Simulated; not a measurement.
**Monolayer of ZrS2, 48 atoms**

Wanted: energy, pressure and frontier levels of the defect-free cell (PBEsol, HSE06 and r²SCAN).

Method: density functional theory, PAW datasets, plane waves.

### Step 1. Starting point

48 atoms (16 Zr, 32 S); a = 14.531 Å, b = 14.531 Å, c = 18.000 Å, α = 90.00°, β = 90.00°, γ = 120.00°.

Steps to follow: (2) PBEsol single point at the Γ point alone, on 7 threads of Arm Neoverse-V2; (3) HSE06 single point at the Γ point alone, on 7 threads of Arm Neoverse-V2; (4) r²SCAN single point at the Γ point alone, on 7 threads of Arm Neoverse-V2.

### Step 2. PBEsol single point

Input file in.yaml:

```yaml
crystal:
  lattice:
    - [14.531015, 0.000000, 0.000000]
    - [-7.265507, 12.584228, 0.000000]
    - [0.000000, 0.000000, 18.000000]
  atoms:
    - { symbol: Zr, position: [0.000000, 0.000000, 0.500000] }
    - { symbol: Zr, position: [0.000000, 0.250000, 0.500000] }
    - { symbol: Zr, position: [0.000000, 0.500000, 0.500000] }
    - { symbol: Zr, position: [0.000000, 0.750000, 0.500000] }
    - { symbol: Zr, position: [0.250000, 0.000000, 0.500000] }
    - { symbol: Zr, position: [0.250000, 0.250000, 0.500000] }
    - { symbol: Zr, position: [0.250000, 0.500000, 0.500000] }
    - { symbol: Zr, position: [0.250000, 0.750000, 0.500000] }
    - { symbol: Zr, position: [0.500000, 0.000000, 0.500000] }
    - { symbol: Zr, position: [0.500000, 0.250000, 0.500000] }
    - { symbol: Zr, position: [0.500000, 0.500000, 0.500000] }
    - { symbol: Zr, position: [0.500000, 0.750000, 0.500000] }
    - { symbol: Zr, position: [0.750000, 0.000000, 0.500000] }
    - { symbol: Zr, position: [0.750000, 0.250000, 0.500000] }
    - { symbol: Zr, position: [0.750000, 0.500000, 0.500000] }
    - { symbol: Zr, position: [0.750000, 0.750000, 0.500000] }
    - { symbol: S, position: [0.083333, 0.166667, 0.580453] }
    - { symbol: S, position: [0.083333, 0.416667, 0.580453] }
    - { symbol: S, position: [0.083333, 0.666667, 0.580453] }
    - { symbol: S, position: [0.083333, 0.916667, 0.580453] }
    - { symbol: S, position: [0.333333, 0.166667, 0.580453] }
    - { symbol: S, position: [0.333333, 0.416667, 0.580453] }
    - { symbol: S, position: [0.333333, 0.666667, 0.580453] }
    - { symbol: S, position: [0.333333, 0.916667, 0.580453] }
    - { symbol: S, position: [0.583333, 0.166667, 0.580453] }
    - { symbol: S, position: [0.583333, 0.416667, 0.580453] }
    - { symbol: S, position: [0.583333, 0.666667, 0.580453] }
    - { symbol: S, position: [0.583333, 0.916667, 0.580453] }
    - { symbol: S, position: [0.833333, 0.166667, 0.580453] }
    - { symbol: S, position: [0.833333, 0.416667, 0.580453] }
    - { symbol: S, position: [0.833333, 0.666667, 0.580453] }
    - { symbol: S, position: [0.833333, 0.916667, 0.580453] }
    - { symbol: S, position: [0.166667, 0.083333, 0.419547] }
    - { symbol: S, position: [0.166667, 0.333333, 0.419547] }
    - { symbol: S, position: [0.166667, 0.583333, 0.419547] }
    - { symbol: S, position: [0.166667, 0.833333, 0.419547] }
    - { symbol: S, position: [0.416667, 0.083333, 0.419547] }
    - { symbol: S, position: [0.416667, 0.333333, 0.419547] }
    - { symbol: S, position: [0.416667, 0.583333, 0.419547] }
    - { symbol: S, position: [0.416667, 0.833333, 0.419547] }
    - { symbol: S, position: [0.666667, 0.083333, 0.419547] }
    - { symbol: S, position: [0.666667, 0.333333, 0.419547] }
    - { symbol: S, position: [0.666667, 0.583333, 0.419547] }
    - { symbol: S, position: [0.666667, 0.833333, 0.419547] }
    - { symbol: S, position: [0.916667, 0.083333, 0.419547] }
    - { symbol: S, position: [0.916667, 0.333333, 0.419547] }
    - { symbol: S, position: [0.916667, 0.583333, 0.419547] }
    - { symbol: S, position: [0.916667, 0.833333, 0.419547] }
kpoints:
  mp_grid: { grid: [1, 1, 1] }
hamiltonian:
  xc: pbesol
scf:
  occupations: { method: fermi_dirac, width: 0.01 }
output:
  forces: true
  eigenvalues: true
  stress: true
  populations: true
  eigenstates: { kpoints: [[0, 0, 0]], e_range: [-6.0, 6.0], localisation: true }
```

On the command line:

```console
dft run in.yaml --threads 7 --pin off --max-ram 13300MiB --runs-dir r --events-out ev --progress --plain
```

Only the run's report was kept, not its log:

```
                   item             value
            plane waves             64279
               k points                 1
                  bands               240
              electrons               384
         SCF iterations                 7
       free energy (eV)       -94448.5319
E at zero smearing (eV)       -94448.5319
      Fermi energy (eV)            -1.468
   largest force (eV/Å)  0.027 on atom 17
         pressure (GPa)              0.14
```

Wall time 29 s (7 threads of Arm Neoverse-V2, shared host); peak memory 4.6 GiB.

Spacing of the frontier levels at the Γ point alone: 1.00 eV (-1.966 to -0.966 eV).

Frontier states and how far they spread:

| level (eV) | spin | filling | atoms sharing it | main element | its share | largest atom |
| --- | --- | --- | --- | --- | --- | --- |
| 0.00 | both | 2.00 | 35.9 | S | 0.94 | – |
| 0.00 | both | 2.00 | 35.9 | S | 0.94 | – |
| 1.00 | both | 0.00 | 37.0 | Zr | 0.58 | – |
| 1.00 | both | 0.00 | 37.1 | Zr | 0.58 | – |
| 1.00 | both | 0.00 | 37.6 | Zr | 0.58 | – |
| 1.38 | both | 0.00 | 21.5 | Zr | 0.63 | – |
| 1.38 | both | 0.00 | 23.1 | Zr | 0.63 | – |
| 1.38 | both | 0.00 | 26.4 | Zr | 0.63 | – |

Planar mean of the electrostatic potential energy along c, from the vacuum level:

z (Å), v (eV) and a bar:
```
     0.00       0.00 ##############################
     0.29       0.00 ##############################
     0.58       0.00 ##############################
     0.86       0.00 ##############################
     1.15       0.00 ##############################
     1.58       0.00 ##############################
     1.87       0.00 ##############################
     2.16       0.00 ##############################
     2.45       0.00 ##############################
     2.74       0.00 ##############################
     3.02       0.00 ##############################
     3.31       0.00 ##############################
     3.60       0.00 ##############################
     3.89       0.00 ##############################
     4.18       0.00 ##############################
     4.61       0.00 ##############################
     4.90      -0.01 ##############################
     5.18      -0.02 ##############################
     5.47      -0.05 ##############################
     5.76      -0.13 ##############################
     6.05      -0.33 #############################
     6.34      -0.84 #############################
     6.62      -2.13 ###########################
     6.91      -5.34 ######################
     7.20      -9.07 ################
     7.63     -11.48 #############
     7.92     -12.10 ############
     8.21     -12.21 ###########
     8.50     -14.97 #######
     8.78     -18.75 #
     9.07     -19.70 
     9.36     -17.05 ####
     9.65     -13.16 ##########
     9.94     -12.07 ############
    10.22     -11.89 ############
    10.66     -10.18 ##############
    10.94      -7.41 ###################
    11.23      -3.43 #########################
    11.52      -1.34 ############################
    11.81      -0.53 #############################
    12.10      -0.21 ##############################
    12.38      -0.08 ##############################
    12.67      -0.03 ##############################
    12.96      -0.01 ##############################
    13.25      -0.01 ##############################
    13.68       0.00 ##############################
    13.97       0.00 ##############################
    14.26       0.00 ##############################
    14.54       0.00 ##############################
    14.83       0.00 ##############################
    15.12       0.00 ##############################
    15.41       0.00 ##############################
    15.70       0.00 ##############################
    15.98       0.00 ##############################
    16.27       0.00 ##############################
    16.70       0.00 ##############################
    16.99       0.00 ##############################
    17.28       0.00 ##############################
    17.57       0.00 ##############################
    17.86       0.00 ##############################
```

The top filled level lies 6.35 eV and the lowest empty level 5.35 eV below the vacuum level.

### Step 3. HSE06 single point

Edit in.yaml of step 2 so:

```diff
@@ -57,3 +57,3 @@
 hamiltonian:
-  xc: pbesol
+  xc: hse06
 scf:
@@ -63,3 +63,2 @@
   eigenvalues: true
-  stress: true
   populations: true
```

On the command line:

```console
dft run in.yaml --threads 7 --pin off --max-ram 13300MiB --runs-dir r --events-out ev --progress --plain
```

From the report of the run (the log itself wasn't saved):

| item | value |
| --- | --- |
| plane waves | 64279 |
| k points | 1 |
| bands | 240 |
| electrons | 384 |
| SCF iterations | 17 |
| outer exchange loops | 2 |
| free energy (eV) | -95939.7616 |
| E at zero smearing (eV) | -95939.7616 |
| Fermi energy (eV) | -1.622 |
| largest force (eV/Å) | 0.055 on atom 17 |

It took 13 min on 7 threads of Arm Neoverse-V2, shared host; peak memory 10 GiB.

Spacing of the frontier levels at the Γ point alone: 1.91 eV (-2.575 to -0.664 eV).

The states next to the gap (eigenstates.tsv), from the top filled level:

```csv
level (eV),spin,filling,atoms sharing it,main element,its share,largest atom
0.00,both,2.00,36.1,S,0.94,–
0.00,both,2.00,36.1,S,0.94,–
1.91,both,0.00,35.4,Zr,0.59,–
1.91,both,0.00,35.8,Zr,0.59,–
1.91,both,0.00,36.2,Zr,0.59,–
2.34,both,0.00,28.3,Zr,0.64,–
2.34,both,0.00,28.5,Zr,0.64,–
2.34,both,0.00,28.7,Zr,0.64,–
```

The top filled level lies 7.02 eV and the lowest empty level 5.11 eV below the vacuum level.

### Step 4. r²SCAN single point

Edit in.yaml of step 3 so:

```diff
@@ -57,3 +57,3 @@
 hamiltonian:
-  xc: hse06
+  xc: r2scan
 scf:
```

On the command line:

```console
dft run in.yaml --threads 7 --pin off --max-ram 13300MiB --runs-dir r --events-out ev --progress --plain
```

From the report of the run (the log itself wasn't saved):

```csv
item,value
plane waves,83483
k points,1
bands,240
electrons,384
SCF iterations,8
free energy (eV),-96190.5079
E at zero smearing (eV),-96190.5079
Fermi energy (eV),-1.547
largest force (eV/Å),0.162 on atom 17
```

Wall time 42 s (7 threads of Arm Neoverse-V2, shared host); peak memory 9.5 GiB.

Top filled level -2.249 eV, lowest empty level -0.841 eV: 1.41 eV apart at the Γ point alone.

The states next to the gap (eigenstates.tsv), from the top filled level:

| level (eV) | spin | filling | atoms sharing it | main element | its share | largest atom |
| --- | --- | --- | --- | --- | --- | --- |
| 0.00 | both | 2.00 | 36.0 | S | 0.94 | – |
| 0.00 | both | 2.00 | 36.0 | S | 0.94 | – |
| 1.41 | both | 0.00 | 35.3 | Zr | 0.60 | – |
| 1.41 | both | 0.00 | 35.6 | Zr | 0.60 | – |
| 1.41 | both | 0.00 | 35.9 | Zr | 0.60 | – |
| 1.81 | both | 0.00 | 28.6 | Zr | 0.64 | – |
| 1.81 | both | 0.00 | 30.1 | Zr | 0.64 | – |
| 1.81 | both | 0.00 | 31.9 | Zr | 0.64 | – |

The top filled level lies 6.69 eV and the lowest empty level 5.28 eV below the vacuum level.

### Step 5. Results

| level | time | top filled to lowest empty (eV) | top filled below vacuum (eV) | energy (eV/atom) | pressure (GPa) |
| --- | --- | --- | --- | --- | --- |
| PBEsol | 29 s (7 CPU threads) | 1.00 | 6.35 | -1967.6777 | 0.14 |
| HSE06 | 13 min (7 CPU threads) | 1.91 | 7.02 | -1998.7450 | - |
| r²SCAN | 42 s (7 CPU threads) | 1.41 | 6.69 | -2003.9689 | - |

**In words.** At the same k points, PBEsol gives a spacing 0.91 eV smaller and r²SCAN gives a spacing 0.50 eV smaller than the 1.91 eV of HSE06. Exact exchange costs time: HSE06 ran about 27 times as long as PBEsol on the same kind of device. With one k point the spacing samples only the states that fold onto it, so it can exceed the gap over the zone.
